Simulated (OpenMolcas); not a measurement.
**ScF3 (SMILES [F][Sc]([F])[F]): CCSD(T)/6-31G(d) (spherical functions)**

Aim: the energy change on altering one bond length of ScF3 at CCSD(T)/6-31G* (spherical functions), from 2 runs. 

The calculation is run with OpenMolcas 26.06.

2 further runs of the same task are left out: 2 that didn't finish.

### 1 The molecule

ScF3 has 4 atoms, charge 0, and is taken as a singlet. SMILES: `[F][Sc]([F])[F]`. Geometry: relaxed at PBE0-D4/def2-TZVP.

Bond lengths: F1–Sc2 1.838 Å, Sc2–F3 1.838 Å, Sc2–F4 1.838 Å. Angles: F1–Sc2–F3 120.0°, F1–Sc2–F4 120.0°, F3–Sc2–F4 120.0°.

### 2 The energy at CCSD(T)/6-31G(d) (spherical functions)

Contents of job.inp:

```
* F3Sc CCSD(T)
>>> EXPORT MOLCAS_PRINT=2
&GATEWAY
BASLIB=$CurrDir
COORD
4
angstrom
F        0.863200       0.327000       1.588200
Sc       0.014000      -0.014900      -0.005100
F       -0.169100      -1.745500      -0.595100
F       -0.652500       1.373000      -1.008300
BASIS=6-31Gs
GROUP=NoSym
&SEWARD
&SCF
PRORBITALS=1 1
&RASSCF
FILEORB=$Project.ScfOrb
SPIN=1
NACTEL=0 0 0
INACTIVE=24
RAS2=0
OUTORBITALS=Canonical
ORBLISTING=Nothing
&MOTRA
JOBIPH
FROZEN=8
&CCSDT
CCT
TRIPLES=2
ITERATIONS=50
EXTRAPOLATION=5 4
```

The basis set 6-31G* is read from a file made from the Basis Set Exchange's data (not shown).

Command:

```console
$ export MOLCAS_MEM=1860
$ pymolcas job.inp > job.log
```

What it wrote:

```text
--- Start Module: gateway ---
[...]
--- Stop Module: gateway /rc=_RC_ALL_IS_WELL_ ---
[...]
      Basis functions           76
[...]
       Convergence after  10 Iterations
[...]
::    Total SCF energy                              -1058.2892865677
[...]
      Total spin, S                                     0.0000000000
[...]
      Number of active orbitals                  0
[...]
      Spin quantum number                      0.0
[...]
      Active orbitals                            0
[...]
      Number of CSFs                             1
[...]
      Number of root(s) required                 1
[...]
      Convergence after  4 iterations
[...]
      Natural orbitals and occupation numbers for root  1
      ************************************************************************************************************************
      *                                                    Final results                                                     *
      ************************************************************************************************************************
[...]
::    RASSCF root number  1 Total energy:  -1058.28928657
[...]
      Total electronic charge=   48.000000
      Total            charge=   -0.000000
[...]
      Dipole Moment (debye):
      Origin of the operator (angstrom)=    0.0139   -0.0150   -0.0051
                   X=  1.3631E-03               Y=  2.1417E-03               Z= -2.3273E-04           Total=  2.5494E-03
      Quadrupole Moment (debye*angstrom):
[...]
--- Start Module: motra ---
[...]
      *** WARNING: Default frozen orbitals is overwritten by user input.
      *** Default values:   9
[...]
--- Stop Module: motra /rc=_RC_ALL_IS_WELL_ ---
[...]
--- Start Module: ccsdt ---
[...]
      Convergence after                    14  Iterations
      Total energy (diff) :   -1059.06643911       0.00000005
[...]
 METHOD                       : CCSD+T(CCSD)+<T3(1)WT1> = CCSD(T)
[...]
       CCSD     =     -1059.0664391138805
[...]
--- Stop Module: ccsdt /rc=_RC_ALL_IS_WELL_ ---
[...]
```

It took 65 s on 1 thread of Intel Xeon Platinum 8375C at 2.90GHz (Ice Lake), shared host; peak memory 0.43 GiB.

### 3 The distorted shape, same level

Contents of job.inp:

```
&GATEWAY
 BASLIB=$CurrDir
 COORD
 4
 angstrom
 F        0.778277       0.292809       1.428863
 Sc       0.014000      -0.014900      -0.005100
 F       -0.169100      -1.745500      -0.595100
 F       -0.652500       1.373000      -1.008300
 BASIS=6-31Gs
 GROUP=NoSym

&SEWARD

&SCF
 PRORBITALS=1 1

&RASSCF
 FILEORB=$Project.ScfOrb
 SPIN=1
 NACTEL=0 0 0
 INACTIVE=24
 RAS2=0
 OUTORBITALS=Canonical
 ORBLISTING=Nothing

&MOTRA
 JOBIPH
 FROZEN=8

&CCSDT
 CCT
 TRIPLES=2
 ITERATIONS=50
 EXTRAPOLATION=5 4
```

The basis set 6-31G* is read from a file made from the Basis Set Exchange's data (not shown).

Command:

```console
$ export MOLCAS_MEM=1860
$ pymolcas job.inp > job.log
```

What it wrote:

```text
--- Start Module: gateway ---
[...]
--- Stop Module: gateway /rc=_RC_ALL_IS_WELL_ ---
[...]
      Basis functions           76
[...]
       Convergence after  10 Iterations
[...]
::    Total SCF energy                              -1058.2677718632
[...]
      Total spin, S                                     0.0000000000
[...]
      Number of active orbitals                  0
[...]
      Spin quantum number                      0.0
[...]
      Active orbitals                            0
[...]
      Number of CSFs                             1
[...]
      Number of root(s) required                 1
[...]
      Convergence after  4 iterations
[...]
      Natural orbitals and occupation numbers for root  1
      ************************************************************************************************************************
      *                                                    Final results                                                     *
      ************************************************************************************************************************
[...]
::    RASSCF root number  1 Total energy:  -1058.26777186
[...]
      Total electronic charge=   48.000000
      Total            charge=   -0.000000
[...]
      Dipole Moment (debye):
      Origin of the operator (angstrom)=   -0.0019   -0.0214   -0.0348
                   X=  5.7164E-01               Y=  2.3177E-01               Z=  1.0697E+00           Total=  1.2348E+00
      Quadrupole Moment (debye*angstrom):
[...]
--- Start Module: motra ---
[...]
      *** WARNING: Default frozen orbitals is overwritten by user input.
      *** Default values:   9
[...]
--- Stop Module: motra /rc=_RC_ALL_IS_WELL_ ---
--- Start Module: ccsdt ---
[...]
      Convergence after                    14  Iterations
      Total energy (diff) :   -1059.04597239       0.00000004
[...]
 METHOD                       : CCSD+T(CCSD)+<T3(1)WT1> = CCSD(T)
[...]
       CCSD     =     -1059.0459723867448
[...]
--- Stop Module: ccsdt /rc=_RC_ALL_IS_WELL_ ---
[...]
```

It took 63 s on 1 thread of Intel Xeon Platinum 8375C at 2.90GHz (Ice Lake), shared host; peak memory 0.43 GiB.

### 4 Results

At CCSD(T)/6-31G* (spherical functions), 8 core orbitals frozen:

```
                                                          quantity           value
                                         first shape: total energy  -1059.08366 Eh
                   first shape: dipole moment (mean-field density)          0.00 D
                  first shape: HOMO energy (Hartree–Fock orbitals)       -15.96 eV
                  first shape: LUMO energy (Hartree–Fock orbitals)         0.59 eV
                first shape: HOMO–LUMO gap (Hartree–Fock orbitals)        16.55 eV
          first shape: correlation energy (8 core orbitals frozen)      -794.4 mEh
                                       first shape: (T) correction      -17.22 mEh
                                     distorted shape: total energy  -1059.06326 Eh
               distorted shape: dipole moment (mean-field density)          1.23 D
              distorted shape: HOMO energy (Hartree–Fock orbitals)       -15.59 eV
              distorted shape: LUMO energy (Hartree–Fock orbitals)         0.79 eV
            distorted shape: HOMO–LUMO gap (Hartree–Fock orbitals)        16.38 eV
      distorted shape: correlation energy (8 core orbitals frozen)      -795.5 mEh
                                   distorted shape: (T) correction      -17.29 mEh
energy change with the F1–Sc2 bond shortened from 1.838 to 1.654 Å        0.555 eV
```

In words: With the F1–Sc2 bond shortened from 1.838 to 1.654 Å the energy rises by 0.55 eV (53.5 kJ/mol). The first shape isn't relaxed at this level, so the change isn't measured from a minimum. Mulliken charges (first shape) of the mean-field density run from -0.67 on F4 to +2.00 on Sc2; they depend strongly on the basis. The triples (first shape) make up 2.2 % of the correlation energy. Mulliken charges (distorted shape) of the mean-field density run from -0.68 on F3 to +1.96 on Sc2; they depend strongly on the basis. The triples (distorted shape) make up 2.2 % of the correlation energy.
